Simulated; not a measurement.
Task: energies of removing a hydrogen of C₂H₆BFSi, SMILES B[SiH]1CC1F, with the program, Python API. Give the script and its output. Level of theory (for the species named): PBE0, def2-SVP basis, multiplicity 1, D3BJ dispersion.

```xyz
11

B    -1.6951    0.9928    0.1863
Si   -0.5250   -0.4170    0.5762
C     1.2883   -0.0039    0.4100
C     0.8163   -0.5448   -0.8244
F     1.1400   -1.8635   -1.0898
H    -2.5539    1.3799    0.9679
H    -1.6466    1.6004   -0.8588
H    -0.9535   -1.7550    0.8807
H     1.5490    1.0981    0.4244
H     1.9927   -0.6977    0.9986
H     0.6532    0.1537   -1.6505
```

`c2h6bfsi_bde.py`
```python
"""X-H bond energies of C2H6BFSi without relaxation."""

from dataclasses import dataclass

import dft as az


@dataclass(frozen=True)
class RunConfig:
    basis_set: str = "def2-SVP"
    xc: str = "pbe0"
    vdw: str = "d3bj"


opts = RunConfig()


def energy(molecule, charge=0, unpaired=0):
    calc = molecule.calculation().basis(gaussian=opts.basis_set).functional(opts.xc, dispersion=opts.vdw)
    if charge:
        calc = calc.charge(charge)
    if unpaired:
        calc = calc.spin("collinear", total=unpaired)
    report = calc.run().report
    if report["published_state_doubts"]:
        print("  doubts:", report["published_state_doubts"])
    return report["free_energy_ev"]

def without(molecule, index):
    rest = az.Crystal.molecule()
    for i, site in enumerate(molecule.cartesian_sites):
        if i != index:
            rest = rest.atom(site.symbol, site.position_ang)
    return rest


def main() -> None:
    system = (
        az.Crystal.molecule()
        .atom("B", (-1.6951, 0.9928, 0.1863))
        .atom("Si", (-0.525, -0.417, 0.5762))
        .atom("C", (1.2883, -0.0039, 0.41))
        .atom("C", (0.8163, -0.5448, -0.8244))
        .atom("F", (1.14, -1.8635, -1.0898))
        .atom("H", (-2.5539, 1.3799, 0.9679))
        .atom("H", (-1.6466, 1.6004, -0.8588))
        .atom("H", (-0.9535, -1.755, 0.8807))
        .atom("H", (1.549, 1.0981, 0.4244))
        .atom("H", (1.9927, -0.6977, 0.9986))
        .atom("H", (0.6532, 0.1537, -1.6505))
    )

    whole = energy(system, 0)
    hydrogen = energy(az.Crystal.molecule().atom("H", (0, 0, 0)), 0, 1)
    print(f"E(molecule) = {whole:.5f} eV, E(H) = {hydrogen:.5f} eV")
    for index in [6, 7, 9]:
        radical = energy(without(system, index), 0, 1)
        print(f"H{index}: homolysis {23.060548 * (radical + hydrogen - whole):.1f} kcal/mol")


if __name__ == "__main__":
    main()
```

```console
$ python c2h6bfsi_bde.py
E(molecule) = -13423.52961 eV, E(H) = -13.61361 eV
H6: homolysis 100.9 kcal/mol
H7: homolysis 85.8 kcal/mol
H9: homolysis 107.8 kcal/mol
```

Reading the output:
- Total energies depend on the basis set; only differences at equal settings carry meaning.
- The geometry is a force-field or estimated start, not a minimum of this method, and the basis set is short of its limit. All parts are taken at fixed geometry, without zero-point energy.
- It ran for 50 s on 1 thread of Arm Neoverse N1 (shared host), peak memory 0.32 GiB.
